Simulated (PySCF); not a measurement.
# [Ac(NH3)]3+: forces at shaken geometries

How stiff is [Ac(NH3)]3+? It is a constructed species; whether it can be made isn't addressed.

Program: PySCF 2.14.0. Level of theory: r2SCAN, Ac Stuttgart RSC 1997 with ECP60, N def2-SVP, H def2-SVP; scalar-relativistic core potentials, no spin–orbit coupling. These are calculated values, not measurements.

5 further runs of the same task are left out: 2 for a known fault of the program, 2 that didn't finish, 1 set aside as unsound or not needed.

### Step 1. The system as given

5 atoms, charge 3, spin multiplicity 1.

Bond lengths: Ac1–N2 2.555 Å, N2–H3 1.043 Å, N2–H4 1.043 Å, N2–H5 1.043 Å. Angles: Ac1–N2–H3 116.4°, Ac1–N2–H4 116.4°, Ac1–N2–H5 116.4°, H3–N2–H4 101.8°, H3–N2–H5 101.8°, H4–N2–H5 101.8°.

As a file:

```xyz
5
AcH3N
Ac    0.0000    0.0000   -0.1387
N     0.0000    0.0000    2.4168
H     0.9350    0.0000    2.8800
H    -0.4675    0.8097    2.8800
H    -0.4675   -0.8098    2.8800
```

Formal oxidation states: Ac +3. An earlier session relaxed this geometry at r2SCAN, Ac Stuttgart RSC 1997 with ECP60, N def2-SVP, H def2-SVP (singlet, point group C3v).

Its energy there is -430.997484 Eh.

### Step 2. Atoms moved at random, σ = 0.03 Å

run.py (the lines that set the calculation)

```python
mol = gto.M(atom='''
Ac    -0.00392     0.03539    -0.15066
N     -0.01822     0.03970     2.40243
H      0.94396     0.00145     2.86268
H     -0.42869     0.78187     2.89545
H     -0.49314    -0.85842     2.90808''',
    basis={'Ac': 'Stuttgart RSC 1997', 'N': 'def2-SVP', 'H': 'def2-SVP'},
    ecp={'Ac': 'Stuttgart RSC 1997'},
    charge=3, spin=0)
mf = dft.RKS(mol, xc='R2SCAN')
mf.grids.atom_grid = (50, 194)  # f atoms: unpruned, at least (60, 302)
mf = mf.density_fit()  # fitting sets: Ac AutoAux, N def2-universal-JKFIT, H def2-universal-JKFIT
mf.conv_tol = 1e-08; mf.max_cycle = 55
mf.kernel(dm0)  # dm0: the density of the relaxed state
```

Run with:

```bash
> OMP_NUM_THREADS=2 python run.py
```

What it wrote:

```text
init E= -430.94633395731
  HOMO = -0.929271532335569  LUMO = -0.6742005274489  gap/eV = 6.94084
cycle= 1 E= -430.98830547978  delta_E= -0.042  |g|= 0.0501  |ddm|= 0.362
  HOMO = -0.901692972896456  LUMO = -0.668542847975256  gap/eV = 6.34434
cycle= 2 E= -430.987676695535  delta_E= 0.000629  |g|= 0.0747  |ddm|= 0.122
  HOMO = -0.913235904823576  LUMO = -0.66745974451996  gap/eV = 6.68791
cycle= 3 E= -430.988928036573  delta_E= -0.00125  |g|= 0.00914  |ddm|= 0.0691
  HOMO = -0.912527774738466  LUMO = -0.667344623388305  gap/eV = 6.67177
cycle= 4 E= -430.988947086552  delta_E= -1.9e-05  |g|= 0.00122  |ddm|= 0.0129
  HOMO = -0.912715370864392  LUMO = -0.667386779285115  gap/eV = 6.67573
cycle= 5 E= -430.988947362939  delta_E= -2.76e-07  |g|= 0.000351  |ddm|= 0.00262
  HOMO = -0.912753917888644  LUMO = -0.667400213126719  gap/eV = 6.67641
cycle= 6 E= -430.98894738306  delta_E= -2.01e-08  |g|= 3.26e-05  |ddm|= 0.000945
  HOMO = -0.91275043726969  LUMO = -0.667399021632984  gap/eV = 6.67635
cycle= 7 E= -430.988947383281  delta_E= -2.21e-10  |g|= 9.1e-06  |ddm|= 0.000221
  HOMO = -0.912750392547711  LUMO = -0.667399995344296  gap/eV = 6.67632
Extra cycle  E= -430.988947383285  delta_E= -3.41e-12  |g|= 5.73e-06  |ddm|= 0.000123
converged SCF energy = -430.988947383285
```

Run time: 8.4 s. Hardware: 2 threads of Arm Neoverse V1, shared host.

It gives: E = -430.988947 Eh (+0.232 eV from the relaxed state), HOMO -24.84 eV, LUMO -18.16 eV, Mulliken charge on Ac1 +2.54 e, largest force component 4.376 eV/Å. 

```tsv
atom	Fx	Fy	Fz (eV/Å)
Ac1	-0.045	0.045	0.064
N2	1.114	-4.376	0.176
H3	-0.676	0.035	-0.403
H4	-1.365	2.231	1.326
H5	0.972	2.064	-1.164
```

### Step 3. Atoms moved at random, σ = 0.03 Å

run.py (the lines that set the calculation)

```python
mol = gto.M(atom='''
Ac     0.00188    -0.03303    -0.11026
N     -0.01471     0.03866     2.39615
H      0.90937     0.01862     2.97547
H     -0.44216     0.79346     2.81414
H     -0.45437    -0.81772     2.84248''',
    basis={'Ac': 'Stuttgart RSC 1997', 'N': 'def2-SVP', 'H': 'def2-SVP'},
    ecp={'Ac': 'Stuttgart RSC 1997'},
    charge=3, spin=0)
mf = dft.RKS(mol, xc='R2SCAN')
mf.grids.atom_grid = (50, 194)  # f atoms: unpruned, at least (60, 302)
mf = mf.density_fit()  # fitting sets: Ac AutoAux, N def2-universal-JKFIT, H def2-universal-JKFIT
mf.conv_tol = 1e-08; mf.max_cycle = 55
mf.kernel(dm0)  # dm0: the density of the relaxed state
```

Run with:

```bash
> OMP_NUM_THREADS=2 python run.py
```

What it wrote:

```text
init E= -431.006455367526
  HOMO = -0.920615109160796  LUMO = -0.666743558451102  gap/eV = 6.90820
cycle= 1 E= -430.988731283855  delta_E= 0.0177  |g|= 0.0342  |ddm|= 0.399
  HOMO = -0.924134663870786  LUMO = -0.667066529680489  gap/eV = 6.99518
cycle= 2 E= -430.988900340056  delta_E= -0.000169  |g|= 0.0223  |ddm|= 0.0663
  HOMO = -0.923181679522312  LUMO = -0.667405117988454  gap/eV = 6.96003
cycle= 3 E= -430.989005202395  delta_E= -0.000105  |g|= 0.00387  |ddm|= 0.0342
  HOMO = -0.923648185814749  LUMO = -0.667463604659174  gap/eV = 6.97114
cycle= 4 E= -430.98900752805  delta_E= -2.33e-06  |g|= 0.00109  |ddm|= 0.00672
  HOMO = -0.92340287591276  LUMO = -0.667479461419494  gap/eV = 6.96403
cycle= 5 E= -430.989007747841  delta_E= -2.2e-07  |g|= 0.000471  |ddm|= 0.00146
  HOMO = -0.923453512021602  LUMO = -0.667470403730345  gap/eV = 6.96566
cycle= 6 E= -430.989007794836  delta_E= -4.7e-08  |g|= 2.44e-05  |ddm|= 0.000655
  HOMO = -0.923455214815343  LUMO = -0.667469365222095  gap/eV = 6.96573
cycle= 7 E= -430.989007794943  delta_E= -1.07e-10  |g|= 5.06e-06  |ddm|= 0.000214
  HOMO = -0.923455152579471  LUMO = -0.667469709432331  gap/eV = 6.96572
Extra cycle  E= -430.989007794944  delta_E= -1.59e-12  |g|= 3.13e-06  |ddm|= 6.32e-05
converged SCF energy = -430.989007794944
```

It took 8.4 s on 2 threads of Arm Neoverse V1, shared host.

Read off: E = -430.989008 Eh (+0.231 eV from the relaxed state), HOMO -25.13 eV, LUMO -18.16 eV, Mulliken charge on Ac1 +2.54 e, largest force component 3.825 eV/Å. 

```tsv
atom	Fx	Fy	Fz (eV/Å)
Ac1	0.063	0.040	-0.369
N2	3.068	-3.825	-0.107
H3	-0.950	0.127	-1.045
H4	-2.070	2.992	1.725
H5	-0.111	0.666	-0.204
```

### Step 4. Atoms moved at random, σ = 0.03 Å

run.py (the lines that set the calculation)

```python
mol = gto.M(atom='''
Ac     0.03153     0.04499    -0.19587
N      0.01249    -0.00646     2.43281
H      0.94236    -0.00607     2.85506
H     -0.51586     0.82392     2.89342
H     -0.47052    -0.85638     2.93256''',
    basis={'Ac': 'Stuttgart RSC 1997', 'N': 'def2-SVP', 'H': 'def2-SVP'},
    ecp={'Ac': 'Stuttgart RSC 1997'},
    charge=3, spin=0)
mf = dft.RKS(mol, xc='R2SCAN')
mf.grids.atom_grid = (50, 194)  # f atoms: unpruned, at least (60, 302)
mf = mf.density_fit()  # fitting sets: Ac AutoAux, N def2-universal-JKFIT, H def2-universal-JKFIT
mf.conv_tol = 1e-08; mf.max_cycle = 55
mf.kernel(dm0)  # dm0: the density of the relaxed state
```

Run with:

```bash
> OMP_NUM_THREADS=2 python run.py
```

What it wrote:

```text
init E= -430.917525031184
  HOMO = -0.921383560282917  LUMO = -0.678824647609248  gap/eV = 6.60036
cycle= 1 E= -430.991742286885  delta_E= -0.0742  |g|= 0.0646  |ddm|= 0.338
  HOMO = -0.877372080452972  LUMO = -0.671068506427848  gap/eV = 5.61381
cycle= 2 E= -430.98992514084  delta_E= 0.00182  |g|= 0.113  |ddm|= 0.182
  HOMO = -0.893785159041268  LUMO = -0.669124062129965  gap/eV = 6.11334
cycle= 3 E= -430.992878684662  delta_E= -0.00295  |g|= 0.00775  |ddm|= 0.103
  HOMO = -0.894071320543462  LUMO = -0.668707536555335  gap/eV = 6.13246
cycle= 4 E= -430.992891360526  delta_E= -1.27e-05  |g|= 0.00189  |ddm|= 0.0154
  HOMO = -0.894398858690455  LUMO = -0.668708140657256  gap/eV = 6.14136
cycle= 5 E= -430.992892073802  delta_E= -7.13e-07  |g|= 0.000363  |ddm|= 0.00422
  HOMO = -0.894460971987769  LUMO = -0.668739308244692  gap/eV = 6.14220
cycle= 6 E= -430.992892097939  delta_E= -2.41e-08  |g|= 5.69e-05  |ddm|= 0.000817
  HOMO = -0.894459065837644  LUMO = -0.668738513948063  gap/eV = 6.14217
cycle= 7 E= -430.992892098491  delta_E= -5.52e-10  |g|= 1.21e-05  |ddm|= 0.00038
  HOMO = -0.894460087916668  LUMO = -0.668739679569051  gap/eV = 6.14217
Extra cycle  E= -430.992892098497  delta_E= -5.68e-12  |g|= 7.83e-06  |ddm|= 0.000173
converged SCF energy = -430.992892098497
```

Run time: 8.4 s. Hardware: 2 threads of Arm Neoverse V1, shared host.

Read off: E = -430.992892 Eh (+0.125 eV from the relaxed state), HOMO -24.34 eV, LUMO -18.20 eV, Mulliken charge on Ac1 +2.54 e, largest force component 2.361 eV/Å. 

```tsv
atom	Fx	Fy	Fz (eV/Å)
Ac1	-0.024	-0.046	0.509
N2	-2.361	-0.327	0.344
H3	0.629	0.159	0.514
H4	0.945	-1.127	-0.504
H5	0.811	1.340	-0.864
```

### Step 5. Results

| σ (Å) | energy rise (eV) | harmonic estimate −½ F·u (eV) | largest force component (eV/Å) |
| --- | --- | --- | --- |
| 0.03 | 0.232 | 0.224 | 4.38 |
| 0.03 | 0.231 | 0.245 | 3.82 |
| 0.03 | 0.125 | 0.121 | 2.36 |

Every displacement raises the energy. For a harmonic well the rise equals −½ F·u; the two differ by at most 6 % here (a move with σ = 0.03 Å), from anharmonicity, the grid and the small forces left at the relaxed point. These are double-zeta-type bases without diffuse functions. Spin–orbit coupling is left out.
